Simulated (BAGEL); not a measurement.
# SiH4O4 (orthosilicic acid), step by step

Wanted: the energy (HF/def2-SV(P)), then a single-point energy (NEVPT2(2,2)/def2-SV(P)) of SiH4O4 (orthosilicic acid). 

The results are computed with BAGEL 1.2.2.

## (1) Starting point

SiH4O4 has 9 atoms, charge 0, and is taken as a singlet. As SMILES, `O[Si](O)(O)O`. The O4–H8 distance was set to 2.204 Å, away from the relaxed value. At this shape the atoms don't form one bonded unit as the SMILES string has it.

Bond lengths: O1–Si2 1.631 Å, Si2–O3 1.631 Å, Si2–O4 1.631 Å, Si2–O5 1.631 Å, O1–H6 0.958 Å, O3–H7 0.958 Å, O5–H9 0.958 Å. Angles: O1–Si2–O3 106.4°, O1–Si2–O4 115.8°, O1–Si2–O5 106.4°, O3–Si2–O4 106.4°, O3–Si2–O5 115.8°, O4–Si2–O5 106.4°, Si2–O1–H6 116.6°, Si2–O3–H7 116.6°, Si2–O5–H9 116.6°.

## (2) A single-point energy at HF/def2-SV(P) (density fitting with svp-jkfit) (run 1)

job.json

```json
{ "bagel": [

{
  "title": "molecule",
  "basis": "def2-sv_p_.json",
  "df_basis": "svp-jkfit",
  "angstrom": "true",
  "geometry": [
    { "atom": "O", "xyz": [      -0.026646,       1.331275,      -1.653735 ] },
    { "atom": "Si", "xyz": [       0.942414,       0.554955,      -0.596215 ] },
    { "atom": "O", "xyz": [       2.470014,       0.988605,      -0.968325 ] },
    { "atom": "O", "xyz": [       0.899264,      -1.074355,      -0.656075 ] },
    { "atom": "O", "xyz": [       0.427004,       0.974295,       0.893285 ] },
    { "atom": "H", "xyz": [       0.302944,       1.424675,      -2.548505 ] },
    { "atom": "H", "xyz": [       3.168684,       0.419755,      -0.642365 ] },
    { "atom": "H", "xyz": [      -0.768040,      -2.056130,       0.398680 ] },
    { "atom": "H", "xyz": [       0.123614,       1.876345,       1.003865 ] }
  ]
},

{ "title": "hf" },

{ "title": "print", "file": "orbitals.molden", "orbitals": "true" }

]}
```

The basis set def2-SV(P) is read from a file made from the Basis Set Exchange's data (not shown).

Launch:

```console
$ BAGEL_NUM_THREADS=1 BAGEL job.json > job.out
```

What it wrote:

```text
* using 1 threads per process

  ===============================================================
  ===============================================================

  *** Geometry ***

  { "atom" : "O", "xyz" : [     -0.050354,      2.515745,     -3.125106 ] },
  { "atom" : "Si", "xyz" : [      1.780904,      1.048713,     -1.126683 ] },
  { "atom" : "O", "xyz" : [      4.667650,      1.868193,     -1.829869 ] },
  { "atom" : "O", "xyz" : [      1.699363,     -2.030237,     -1.239802 ] },
  { "atom" : "O", "xyz" : [      0.806921,      1.841151,      1.688064 ] },
  { "atom" : "H", "xyz" : [      0.572481,      2.692246,     -4.815976 ] },
  { "atom" : "H", "xyz" : [      5.987945,      0.793222,     -1.213894 ] },
  { "atom" : "H", "xyz" : [     -1.451385,     -3.885523,      0.753396 ] },
  { "atom" : "H", "xyz" : [      0.233597,      3.545778,      1.897030 ] },

  Number of auxiliary basis functions:      508

  Since a DF basis is specified, we compute 2- and 3-index integrals:
    o Being stored without compression. Storage requirement is 0.027 GB

  Number of basis functions:       82
  Number of electrons      :       50

    * METHOD: MOLECULE                             0.29

  *** RHF ***

  === Nuclear Repulsion ===
   265.4801174795

      * DIIS with orbital gradients will be used.

  === RHF iteration (def2-sv_p_.json) ===
      0       -589.72713911          0.02941979           0.08
      1       -589.74462673          0.02956761           0.08
      2       -590.25042516          0.00749165           0.08
      3       -590.28453095          0.00162695           0.08
      4       -590.28691883          0.00055859           0.08
      5       -590.28730177          0.00021128           0.10
      6       -590.28734949          0.00007147           0.06
      7       -590.28735601          0.00002802           0.06
      8       -590.28735691          0.00001039           0.06
      9       -590.28735712          0.00000615           0.06
     10       -590.28735724          0.00000410           0.06
     11       -590.28735730          0.00000154           0.06
     12       -590.28735730          0.00000051           0.06
     13       -590.28735730          0.00000028           0.06
     14       -590.28735730          0.00000020           0.06
     15       -590.28735730          0.00000013           0.06
     16       -590.28735730          0.00000009           0.06
     17       -590.28735730          0.00000006           0.06
     18       -590.28735730          0.00000004           0.06
     19       -590.28735730          0.00000002           0.06
     20       -590.28735730          0.00000001           0.06
     21       -590.28735730          0.00000001           0.06
    * SCF iteration converged.

    * Permanent dipole moment:
           (    0.292573,     0.263819,    -0.197703) a.u.

    * METHOD: HF                                   1.63

    * METHOD: PRINT                                0.01

  ===============================================================
```

Wall time 2.3 s (1 thread of Intel Xeon 6975P-C (Granite Rapids), shared host); peak memory 0.15 GiB.

## (3) The energy at NEVPT2(2,2)/def2-SV(P) (density fitting with svp-jkfit) (run 2)

nevpt2.json

```json
{ "bagel": [

{
  "title": "molecule",
  "basis": "def2-sv_p_.json",
  "df_basis": "svp-jkfit",
  "angstrom": true,
  "geometry": [
    { "atom": "O", "xyz": [   -0.026646,    1.331275,   -1.653735 ] },
    { "atom": "Si", "xyz": [    0.942414,    0.554955,   -0.596215 ] },
    { "atom": "O", "xyz": [    2.470014,    0.988605,   -0.968325 ] },
    { "atom": "O", "xyz": [    0.899264,   -1.074355,   -0.656075 ] },
    { "atom": "O", "xyz": [    0.427004,    0.974295,    0.893285 ] },
    { "atom": "H", "xyz": [    0.302944,    1.424675,   -2.548505 ] },
    { "atom": "H", "xyz": [    3.168684,    0.419755,   -0.642365 ] },
    { "atom": "H", "xyz": [   -0.768040,   -2.056130,    0.398680 ] },
    { "atom": "H", "xyz": [    0.123614,    1.876345,    1.003865 ] }
  ]
},
{ "title": "hf" },
{
  "title": "nevpt2",
  "nstate": 1,
  "nact": 2,
  "nclosed": 24,
  "nspin": 0,
  "active": [25, 26],
  "maxiter": 200,
  "natocc": true,
  "ncore": 9
},
{ "title": "print", "file": "orbitals.molden", "orbitals": true }

]}
```

The basis set def2-SV(P) is read from a file made from the Basis Set Exchange's data (not shown).

Launch:

```console
$ BAGEL_NUM_THREADS=1 BAGEL nevpt2.json > nevpt2.out
```

What it wrote:

```text
* using 1 threads per process

  ===============================================================
  ===============================================================

  *** Geometry ***

  { "atom" : "O", "xyz" : [     -0.050354,      2.515745,     -3.125106 ] },
  { "atom" : "Si", "xyz" : [      1.780904,      1.048713,     -1.126683 ] },
  { "atom" : "O", "xyz" : [      4.667650,      1.868193,     -1.829869 ] },
  { "atom" : "O", "xyz" : [      1.699363,     -2.030237,     -1.239802 ] },
  { "atom" : "O", "xyz" : [      0.806921,      1.841151,      1.688064 ] },
  { "atom" : "H", "xyz" : [      0.572481,      2.692246,     -4.815976 ] },
  { "atom" : "H", "xyz" : [      5.987945,      0.793222,     -1.213894 ] },
  { "atom" : "H", "xyz" : [     -1.451385,     -3.885523,      0.753396 ] },
  { "atom" : "H", "xyz" : [      0.233597,      3.545778,      1.897030 ] },

  Number of auxiliary basis functions:      508

  Since a DF basis is specified, we compute 2- and 3-index integrals:
    o Being stored without compression. Storage requirement is 0.027 GB

  Number of basis functions:       82
  Number of electrons      :       50

    * METHOD: MOLECULE                             0.35

  *** RHF ***

  === Nuclear Repulsion ===
   265.4801174795

      * DIIS with orbital gradients will be used.

  === RHF iteration (def2-sv_p_.json) ===
      0       -589.72713911          0.02941979           0.08
      1       -589.74462673          0.02956761           0.07
      2       -590.25042516          0.00749165           0.07
      3       -590.28453095          0.00162695           0.07
      4       -590.28691883          0.00055859           0.07
      5       -590.28730177          0.00021128           0.06
      6       -590.28734949          0.00007147           0.06
      7       -590.28735601          0.00002802           0.06
      8       -590.28735691          0.00001039           0.06
      9       -590.28735712          0.00000615           0.06
     10       -590.28735724          0.00000410           0.06
     11       -590.28735730          0.00000154           0.06
     12       -590.28735730          0.00000051           0.06
     13       -590.28735730          0.00000028           0.06
     14       -590.28735730          0.00000020           0.06
     15       -590.28735730          0.00000013           0.06
     16       -590.28735730          0.00000009           0.06
     17       -590.28735730          0.00000006           0.06
     18       -590.28735730          0.00000004           0.06
     19       -590.28735730          0.00000002           0.06
     20       -590.28735730          0.00000001           0.06
     21       -590.28735730          0.00000001           0.06
    * SCF iteration converged.

    * Permanent dipole moment:
           (    0.292573,     0.263819,    -0.197703) a.u.

    * METHOD: HF                                   1.61

    * freezing 9 orbitals
  ---------------------------
      CASSCF calculation
  ---------------------------

    ==== Active orbitals : =====
         Orbital 25
         Orbital 26
    ============================

    * nstate   :      1
    * nclosed  :     24
    * nact     :      2
    * nvirt    :     56
  === CASSCF iteration (def2-sv_p_.json) ===

    * Using the second-order algorithm

      0  0      -590.37629319     8.58e-03      0.02

      1  0      -590.41037123     1.82e-03      0.51

      2  0      -590.41158321     2.41e-04      0.52

      3  0      -590.41160519     6.11e-05      0.47

      4  0      -590.41160644     1.55e-05      0.44

      5  0      -590.41160652     3.91e-06      0.36

      6  0      -590.41160653     9.86e-07      0.36

      7  0      -590.41160653     2.48e-07      0.38

      8  0      -590.41160653     6.25e-08      0.33

      9  0      -590.41160653     1.57e-08      0.33

     10  0      -590.41160653     3.96e-09      0.25

    * Second-order optimization converged. *

     guess   0:   closed 1.                   open ..

  === FCI iteration ===

      0  0      -590.26587227     1.18e-01      0.00
      1  0      -590.38941528     4.62e-02      0.00
      2  0 *    -590.41160653     5.83e-16      0.00

     * ci vector, state   0, <S^2> = 0.0000
       2.     0.8445958197
       .2    -0.5354044278

  === DF-NEVPT2 calculation ===

    * 3-index integral transformation done
    * assembly done

      NEVPT2 correlation energy:   -0.7684273577      0.16

          (+0)     -0.7065604660
          (+0)'    -0.0119448670
          (+1)     -0.0112821722
          (+1)'    -0.0000000000
          (+2)     -0.0001640378
          (-1)     -0.0380720292
          (-1)'     0.0000000000
          (-2)     -0.0004037855

      NEVPT2 total energy:       -591.1800338860

    * METHOD: NEVPT2                               4.39

    * METHOD: PRINT                                0.01

  ===============================================================
```

Wall time 6.9 s (1 thread of Intel Xeon 6975P-C (Granite Rapids), shared host); peak memory 0.15 GiB.

## (4) Results

| quantity | value |
| --- | --- |
| run 1, HF/def2-SV(P): total energy | -590.28736 Eh |
| run 1, HF/def2-SV(P): dipole moment | 1.12 D |
| run 1, HF/def2-SV(P): HOMO energy | -11.19 eV |
| run 1, HF/def2-SV(P): LUMO energy | -2.24 eV |
| run 1, HF/def2-SV(P): HOMO–LUMO gap | 8.95 eV |
| run 2, NEVPT2(2,2)/def2-SV(P): total energy | -591.18003 Eh |

**Reading.** One bond (run 1, HF/def2-SV(P)) is far stretched, which a spin-restricted single reference describes badly; a broken-symmetry solution may lie lower.
